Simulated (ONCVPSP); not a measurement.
# Pseudopotential generation for Pt: ONCV, PBE

Task: generate the file, and judge it by its errors in other configurations, its logarithmic derivatives, its ghosts and its cutoff.

Method: ONCVPSP 4.0.1.1 (patched build), PBE, scalar-relativistic.

**1. The atom and the settings**

Typed settings, in words:

```json
{
  "element": "platinum (Pt, Z = 78)",
  "type": "optimised norm-conserving Vanderbilt (ONCV)",
  "frozen core": "[Kr] 4d10 4f14 5s2",
  "valence charge": "16",
  "reference configuration": "5p6 5d9 6s1",
  "partial waves": "6s: rc 2.05 bohr, ncon 5, nbas 8, qcut 3.1 1/bohr, 2 projectors, debl 0.8 Ha; 5p: rc 1.65 bohr, ncon 3, nbas 7, qcut 6.6 1/bohr, 2 projectors, debl 0.6 Ha; 5d: rc 1.80 bohr, ncon 3, nbas 8, qcut 9.3 1/bohr, 2 projectors, debl 2.7 Ha",
  "local potential": "polynomial inside 1.55 bohr (lpopt 1, dvloc0 0 Ha)",
  "core correction": "Teter function, fcfact 4.25, rcfact 1.25"
}
```

An earlier all-electron run gives the scale for the radii.

All-electron outer shells of the reference configuration (PBE, scalar-relativistic, ld1.x):

| shell | level (eV) | outermost node (bohr) | outermost maximum (bohr) |
| --- | --- | --- | --- |
| 4f | -70.08 | – | 0.38 |
| 5p | -56.02 | 0.53 | 0.98 |
| 5d | -6.14 | 0.57 | 1.26 |
| 6s | -5.66 | 1.14 | 2.38 |
| 6p | -0.84 | 1.36 | 3.69 |

**2. Generation**

Pt.dat

```
# ATOM AND REFERENCE CONFIGURATION
# atsym  z   nc   nv     iexc    psfile
  Pt 78.00   11    3        4      upf
#
#   n    l    f
    1    0    2.00
    2    0    2.00
    2    1    6.00
    3    0    2.00
    3    1    6.00
    3    2   10.00
    4    0    2.00
    4    1    6.00
    4    2   10.00
    4    3   14.00
    5    0    2.00
    5    1    6.00
    5    2    9.00
    6    0    1.00
#
# PSEUDOPOTENTIAL AND OPTIMIZATION
# lmax
    2
#
#   l,   rc,      ep,       ncon, nbas, qcut
    0    2.05    0.00    5    8    3.10
    1    1.65    0.00    3    7    6.60
    2    1.80    0.00    3    8    9.30
#
# LOCAL POTENTIAL
# lloc, lpopt,  rc(5),   dvloc0
    4    1    1.55    0.00
#
# VANDERBILT-KLEINMAN-BYLANDER PROJECTORs
# l, nproj, debl
    0    2    0.80
    1    2    0.60
    2    2    2.70
#
# MODEL CORE CHARGE
# icmod, fcfact, rcfact
    3    4.25    1.25
#
# LOG DERIVATIVE ANALYSIS
# epsh1, epsh2, depsh
   -4.00    5.00    0.02
#
# OUTPUT GRID
# rlmax, drl
    6.00    0.01
#
# TEST CONFIGURATIONS
# ncnf
    4
# nvcnf
#   n    l    f
    3
    5    1    6.00
    5    2    9.00
    6    0    0.00
#
    3
    5    1    6.00
    5    2    8.00
    6    0    0.00
#
    3
    5    1    6.00
    5    2    7.00
    6    0    0.00
#
    3
    5    1    6.00
    5    2   10.00
    6    0    0.00
#
```

On the command line:

```console
$ oncvpsp.x < Pt.dat > Pt.out
```

The output, Pt.out (without the consistency checks and plot data):

```text
ONCVPSP  (Optimized Norm-Conservinng Vanderbilt PSeudopotential)
scalar-relativistic version 4.0.1.1, modified

#   n    l    f        energy (Ha)
    1    0    2.00    -2.8825898E+03
    2    0    2.00    -5.0638549E+02
    2    1    6.00    -4.3878888E+02
    3    0    2.00    -1.1894639E+02
    3    1    6.00    -9.9265241E+01
    3    2   10.00    -7.7944108E+01
    4    0    2.00    -2.5560096E+01
    4    1    6.00    -1.9107263E+01
    4    2   10.00    -1.1275922E+01
    4    3   14.00    -2.5752918E+00
    5    0    2.00    -3.7417935E+00
    5    1    6.00    -2.0586542E+00
    5    2    9.00    -2.2568882E-01
    6    0    1.00    -2.0797764E-01

Reference configufation results
  iterations    29
  all-electron total energy (Ha)   -1.84135155D+04

Begin loop to  construct optimized pseudo wave functions
and semi-local pseudopoentials for all angular momenta

   Wellstate for l =  0  n =  7
     eigenvalue =   0.5920
     asymptotic potential =   1.0920
     half-point radius =  4.8219

Calculating optimized projector #   1

 for l=   0

    Fraction of norm inside rc  0.205850
    Optimizing pswf for qcut=   3.10 a_B^-1,  ecut=   4.82 Ha
    Residual kinetic energy error=  6.22D-03 Ha

    Energy error per electron        Cutoff
         Ha          eV             Ha
         0.01000     0.27211        2.93
         0.00100     0.02721       31.99
         0.00010     0.00272       39.50
         0.00001     0.00027       44.32

Calculating optimized projector #   2

 for l=   0

    Fraction of norm inside rc  0.158283
    Optimizing pswf for qcut=   3.10 a_B^-1,  ecut=   4.82 Ha
    Residual kinetic energy error=  1.50D-03 Ha

    Energy error per electron        Cutoff
         Ha          eV             Ha
         0.01000     0.27211        3.56
         0.00100     0.02721        5.90
         0.00010     0.00272       43.37
         0.00001     0.00027       54.83

WARNING wellstate: negative energy specified for n= 6 l=  1
WARNING scattering state with energy  0.25000000
WARNING will be used for the first projector

   Wellstate for l =  1  n =  6
     eigenvalue =   0.2500
     asymptotic potential =   0.7500
     half-point radius =  3.5500

Calculating optimized projector #   1

 for l=   1

    Fraction of norm inside rc  0.914741
    Optimizing pswf for qcut=   6.61 a_B^-1,  ecut=  21.85 Ha
    Residual kinetic energy error=  4.44D-06 Ha

    Energy error per electron        Cutoff
         Ha          eV             Ha
         0.01000     0.27211       11.56
         0.00100     0.02721       14.57
         0.00010     0.00272       16.93
         0.00001     0.00027       19.91

Calculating optimized projector #   2

 for l=   1

    Fraction of norm inside rc  0.072269
    Optimizing pswf for qcut=   6.61 a_B^-1,  ecut=  21.85 Ha
    Residual kinetic energy error=  1.74D-05 Ha

    Energy error per electron        Cutoff
         Ha          eV             Ha
         0.01000     0.27211        9.62
         0.00100     0.02721       12.69
         0.00010     0.00272       15.09
         0.00001     0.00027       31.10

   Wellstate for l =  2  n =  7
     eigenvalue =   2.4743
     asymptotic potential =   2.9743
     half-point radius =  3.5921

Calculating optimized projector #   1

 for l=   2

    Fraction of norm inside rc  0.645598
    Optimizing pswf for qcut=   9.31 a_B^-1,  ecut=  43.32 Ha
    Residual kinetic energy error=  2.97D-09 Ha

    Energy error per electron        Cutoff
         Ha          eV             Ha
         0.01000     0.27211       15.24
         0.00100     0.02721       20.15
         0.00010     0.00272       24.54
         0.00001     0.00027       28.08

Calculating optimized projector #   2

 for l=   2

    Fraction of norm inside rc  0.107475
    Optimizing pswf for qcut=   9.31 a_B^-1,  ecut=  43.32 Ha
    Residual kinetic energy error=  5.28D-09 Ha

    Energy error per electron        Cutoff
         Ha          eV             Ha
         0.01000     0.27211       15.56
         0.00100     0.02721       20.30
         0.00010     0.00272       24.37
         0.00001     0.00027       27.76

Construct Vanderbilt / Kleinmman-Bylander projectors

B matrix Hermiticity error, ll=   0
   1   2    4.4720E-05

  Orthonormal projector coefficients -2.7146E+01  3.6469E+00

B matrix Hermiticity error, ll=   1
   1   2    3.6345E-04

  Orthonormal projector coefficients  1.5890E+00 -5.6605E-01

B matrix Hermiticity error, ll=   2
   1   2   -3.1713E-04

  Orthonormal projector coefficients -7.2802E-01  2.3538E-01

Model core correction analysis
  based on d2Exc/dn_idn_j

d2excae - all-electron derivatives

   -2.492211D-02   -1.505539D-02   -2.178166D-03
   -1.505544D-02   -1.688219D-02   -1.043470D-02
   -2.177929D-03   -1.043361D-02   -2.464985D-02

d2excps - pseudofunction derivatives with no core correction

   -3.609179D-02   -1.847208D-02   -2.634160D-03
   -1.847243D-02   -1.842868D-02   -1.104134D-02
   -2.633949D-03   -1.104023D-02   -2.471568D-02

rms 2nd derivative error    4.105001E-03

rmatch, rhocmatch    0.8931   13.1257

Teter function model core charge with specified parameters

d2excps - pseudofunction derivatives with core correction

   -2.698316D-02   -1.615599D-02   -2.516364D-03
   -1.615607D-02   -1.781163D-02   -1.102879D-02
   -2.516139D-03   -1.102768D-02   -2.471667D-02

rms 2nd derivative error    9.703161E-04

Pseudoatom total energy  -89.083705

Diagnostic tests using Vanderbilt-Kleinman-Bylander pseudopotentials
  1 or more projectors used as specified by nproj input data

   l    rcore       rmatch      e in        delta e   norm test  slope test

   0   2.0511459   2.1134231  -0.2079776   0.0000001   1.0000261   1.0000146
run_diag: lschvkbbe ERROR   2   1   0  60  5.92022360E-01  4.82820124E-01
   0   2.0511459   2.1134231   0.5920224  -0.1092022   0.0190257   0.0244565

   1   1.6537477   1.7039590  -2.0586542   0.0000167   1.0002431   1.0002530
   1   1.6537477   1.7039590   0.2500000   0.0000621   1.0003066   1.0003066

   2   1.8090016   1.8639268  -0.2256888   0.0000057   1.0000887   1.0001155
   2   1.8090016   1.8639268   2.4743112   0.0000752   1.0003052   1.0003052

 Testing for bound ghosts
   n   l    E NL Schr. Eq   E Basis Diag.   E Cutoff

       0                      -10.140511     61.75  WARNING - GHOST(-)
       0                       -1.405910     61.75  WARNING - GHOST(-)
   1   0       -0.207978       -0.197525     61.75

   2   1       -2.058638       -2.058652     81.94

   3   2       -0.225683       -0.223436    105.27

 Testing for highly-localized positive-energy ghosts
       l    <radius>/rc     E Basis Diag.   E Cutoff

       0        0.584719       15.100796     61.75  WARNING - GHOST(+)

Test configuration 0

   n   l     f        eae           eps        diff
   1   0  2.0000-2882.58977367
   2   0  2.0000 -506.38549181
   2   1  6.0000 -438.78887724
   3   0  2.0000 -118.94638657
   3   1  6.0000  -99.26524108
   3   2 10.0000  -77.94410828
   4   0  2.0000  -25.56009571
   4   1  6.0000  -19.10726267
   4   2 10.0000  -11.27592159
   4   3 14.0000   -2.57529182
   5   0  2.0000   -3.74179352
   5   1  6.0000   -2.05865417   -2.05863752    1.67D-05
   5   2  9.0000   -0.22568882   -0.22568316    5.66D-06
   6   0  1.0000   -0.20797764   -0.20797756    8.82D-08

    Total energies and differences
      AE_ref= -1.84135155D+04  AE_tst= -1.84135155D+04  dif=  0.00D+00
      PS_ref= -8.90837047D+01  PS_tst= -8.90837047D+01  dif=  3.55D-13
      PSP excitation error= -3.55D-13

Test configuration 1

   n   l     f        eae           eps        diff
   1   0  2.0000-2882.89240984
   2   0  2.0000 -506.68531004
   2   1  6.0000 -439.08875233
   3   0  2.0000 -119.24688898
   3   1  6.0000  -99.56574982
   3   2 10.0000  -78.24436605
   4   0  2.0000  -25.86106209
   4   1  6.0000  -19.40820667
   4   2 10.0000  -11.57675623
   4   3 14.0000   -2.87621042
   5   0  2.0000   -4.04436786
   5   1  6.0000   -2.36315234   -2.36070274    2.45D-03
   5   2  9.0000   -0.52566799   -0.52535574    3.12D-04

    Total energies and differences
      AE_ref= -1.84135155D+04  AE_tst= -1.84131776D+04  dif=  3.38D-01
      PS_ref= -8.90837047D+01  PS_tst= -8.87453969D+01  dif=  3.38D-01
      PSP excitation error= -4.23D-04

Test configuration 2

   n   l     f        eae           eps        diff
   1   0  2.0000-2883.36447650
   2   0  2.0000 -507.15873813
   2   1  6.0000 -439.56215014
   3   0  2.0000 -119.71931376
   3   1  6.0000 -100.03816843
   3   2 10.0000  -78.71701409
   4   0  2.0000  -26.33295258
   4   1  6.0000  -19.88008133
   4   2 10.0000  -12.04865177
   4   3 14.0000   -3.34775115
   5   0  2.0000   -4.51160619
   5   1  6.0000   -2.82397749   -2.82165085    2.33D-03
   5   2  8.0000   -0.95099938   -0.95041822    5.81D-04

    Total energies and differences
      AE_ref= -1.84135155D+04  AE_tst= -1.84124439D+04  dif=  1.07D+00
      PS_ref= -8.90837047D+01  PS_tst= -8.80120247D+01  dif=  1.07D+00
      PSP excitation error= -5.65D-05

Test configuration 3

   n   l     f        eae           eps        diff
   1   0  2.0000-2883.90083496
   2   0  2.0000 -507.69692379
   2   1  6.0000 -440.10034570
   3   0  2.0000 -120.25504433
   3   1  6.0000 -100.57389057
   3   2 10.0000  -79.25320425
   4   0  2.0000  -26.86717748
   4   1  6.0000  -20.41421329
   4   2 10.0000  -12.58272502
   4   3 14.0000   -3.88099001
   5   0  2.0000   -5.03602414
   5   1  6.0000   -3.33861310   -3.33713849    1.47D-03
   5   2  7.0000   -1.42458938   -1.42393197    6.57D-04

    Total energies and differences
      AE_ref= -1.84135155D+04  AE_tst= -1.84112599D+04  dif=  2.26D+00
      PS_ref= -8.90837047D+01  PS_tst= -8.68284724D+01  dif=  2.26D+00
      PSP excitation error=  3.43D-04

Test configuration 4

   n   l     f        eae           eps        diff
   1   0  2.0000-2882.50134383
   2   0  2.0000 -506.29345900
   2   1  6.0000 -438.69694839
   3   0  2.0000 -118.85496228
   3   1  6.0000  -99.17382658
   3   2 10.0000  -77.85240507
   4   0  2.0000  -25.46897974
   4   1  6.0000  -19.01609151
   4   2 10.0000  -11.18457832
   4   3 14.0000   -2.48402713
   5   0  2.0000   -3.65290166
   5   1  6.0000   -1.97467561   -1.97251743    2.16D-03
   5   2 10.0000   -0.16395573   -0.16393564    2.01D-05

    Total energies and differences
      AE_ref= -1.84135155D+04  AE_tst= -1.84135162D+04  dif= -6.41D-04
      PS_ref= -8.90837047D+01  PS_tst= -8.90837423D+01  dif= -3.75D-05
      PSP excitation error= -6.03D-04
```

Wall time 5.8 s (1 thread of Neoverse-N1, shared host).

The projector energies used in the p channel were -2.059, 0.250 Ha; the program set a typed value aside.

Partial waves on a coarse radial grid (AE all-electron, PS pseudo):

```csv
r (bohr),6s AE,6s PS,5d AE,5d PS
0.103,-0.0809,0.0135,0.2629,0.0026
0.205,-0.0103,0.0240,-0.0376,0.0199
0.308,0.1882,0.0316,-0.3580,0.0630
0.410,0.1167,0.0395,-0.3569,0.1357
0.513,-0.0713,0.0531,-0.1532,0.2363
0.615,-0.2256,0.0759,0.1069,0.3540
0.718,-0.2982,0.1080,0.3499,0.4782
0.820,-0.2911,0.1448,0.5412,0.5937
0.923,-0.2268,0.1815,0.6797,0.6919
1.025,-0.1293,0.2140,0.7679,0.7642
1.128,-0.0158,0.2436,0.8170,0.8101
1.230,0.0983,0.2740,0.8356,0.8303
1.332,0.2062,0.3108,0.8324,0.8296
1.435,0.3041,0.3569,0.8141,0.8129
1.538,0.3889,0.4106,0.7856,0.7852
1.640,0.4595,0.4662,0.7511,0.7511
1.743,0.5177,0.5190,0.7129,0.7128
1.845,0.5633,0.5634,0.6733,0.6733
1.948,0.5985,0.5985,0.6332,0.6331
2.050,0.6238,0.6238,0.5940,0.5939
2.153,0.6411,0.6411,0.5556,0.5556
2.255,0.6510,0.6510,0.5192,0.5191
2.358,0.6549,0.6549,0.4842,0.4841
2.460,0.6537,0.6537,0.4513,0.4513
2.562,0.6482,0.6482,0.4204,0.4204
2.665,0.6391,0.6391,0.3911,0.3911
```

Densities times 4π (e/bohr³); a dash where the program caps the true core:

```csv
r (bohr),pseudo valence,true core,model core
0.103,0.5955,–,54.3
0.308,4.646,–,43.78
0.513,10.13,–,28.2
0.718,13.38,46.05,14.22
0.923,12.68,10.79,5.386
1.128,9.423,3.042,1.42
1.332,5.973,0.9066,0.2208
1.538,3.487,0.2676,0.01039
1.743,2.029,0.07899,0.0005179
1.948,1.218,0.02333,0.0008864
2.153,0.7556,0.006902,5.027e-05
2.358,0.483,0.002054,3.907e-05
2.562,0.3167,0.0006186,3.372e-05
```

**3. Transferability, from the output's test configurations**

Excitation and ionisation energies from 5p6 5d9 6s1, with the error of the potential.

```csv
valence configuration,charge,ΔE all-electron (eV),error AE − PS (meV)
5p6 5d9 6s0,+1,9.194,-12
5p6 5d8 6s0,+2,29.160,-1.5
5p6 5d7 6s0,+3,61.377,+9.3
5p6 5d10 6s0,0,-0.017,-16
```

**4. Logarithmic derivatives**

Taken from the files of the generation run. The phase is arctan(r·R′/R) of the radial function R, unwrapped, with energies in Ha. A pole is an energy at which the radial function vanishes at the test radius. The pseudo phase is shifted by a multiple of π to meet the all-electron one at the reference energy. Levels narrower than the energy grid can be missing from the poles. The last column is the largest difference on the grid between −0.5 and +0.5 Ha.

| channel | radius (bohr) | reference (Ha) | poles AE | poles PS | window around the reference with phases within 0.05 rad (Ha) | largest difference near zero (rad) |
| --- | --- | --- | --- | --- | --- | --- |
| s | 2.08 | -0.21 | -3.70, 2.48 | -1.40, 2.53 | -1.3 to 4.4 | 0.000 |
| p | 1.67 | -2.06 | -1.45 | -1.46 | the whole range | 0.000 |
| d | 1.83 | -0.23 | 0.78 | 0.78 | the whole range | 0.000 |

Phases (rad) along the scan:

```csv
E (Ha),s AE,s PS,p AE,p PS
-3.98,1.218,1.342,1.150,1.149
-3.50,-1.739,1.319,1.017,1.017
-3.02,-1.816,1.289,0.660,0.659
-2.54,-1.868,1.246,-0.532,-0.532
-2.06,-1.933,1.180,-1.306,-1.306
-1.58,-2.036,1.038,-1.535,-1.535
-1.10,-2.233,-2.213,-1.648,-1.649
-0.62,-2.710,-2.708,-1.729,-1.729
-0.14,-3.639,-3.639,-1.803,-1.803
0.34,-4.216,-4.216,-1.888,-1.888
0.82,-4.449,-4.449,-2.002,-2.002
1.30,-4.566,-4.565,-2.187,-2.188
1.78,-4.639,-4.637,-2.536,-2.539
2.26,-4.692,-4.689,-3.170,-3.183
2.74,-4.736,-4.730,-3.808,-3.823
3.22,-4.778,-4.767,-4.157,-4.170
3.70,-4.824,-4.804,-4.338,-4.348
4.18,-4.883,-4.845,-4.443,-4.453
4.66,-4.974,-4.896,-4.512,-4.522
```

**5. Convergence and ghost test**

Read off the output, the cutoffs (Ha) at which the residual kinetic energy of the hardest occupied pseudo-wave falls to 1 and 0.1 mHa per electron: 32 Ha and 40 Ha.

The program's own ghost test: GHOST(-) flagged for s at -275.9 eV, s at -38.3 eV; GHOST(+) flagged for s at 410.9 eV.

Cutoff (Ha) at which the first wave of each channel reaches a given error (Ha per electron):

```csv
error,s,p,d
1.0e-02,2.9,11.6,15.2
3.2e-03,16.6,13.2,17.8
1.0e-03,32.0,14.6,20.1
3.2e-04,36.5,15.8,22.3
1.0e-04,39.5,16.9,24.5
3.2e-05,42.0,18.2,26.3
1.0e-05,44.3,19.9,28.1
```

**6. Outcome**

| quantity | value |
| --- | --- |
| cutoffs for 1 and 0.1 mHa per electron, occupied waves | 32 Ha and 40 Ha |
| bound ghosts | s at -275.94 eV, s at -38.26 eV |
| GHOST(+) flags | s at 411 eV |
| largest test error (AE − PS) | -16 meV, for 5p6 5d10 6s0 |
| largest phase difference near zero energy, channels read | 0.000 rad |
| rms error of d²Exc/dn², without and with the model core | 4.11 and 0.97 mHa |
| projector energies reset by the program | p: -2.059, 0.250 Ha |

A bound ghost (s) makes it unfit for use: electrons can fall into a state that the atom doesn't have. The worst unpolarised test, 5p6 5d10 6s0, is off by 16 meV on 0.0 eV; by total energies transferability rates as good. Atomic tests can pass in spite of a ghost, since they solve only for the levels asked. The potential is of middling hardness: the looser tolerance needs 32 Ha. At the looser tolerance the 6s wave is the slowest; 5d needs 20 Ha. Near zero energy the phases of the channels with partial waves agree within 0.001 rad. The program also flags highly localised states, GHOST(+) (s). All of this concerns the isolated atom, not yet a solid.
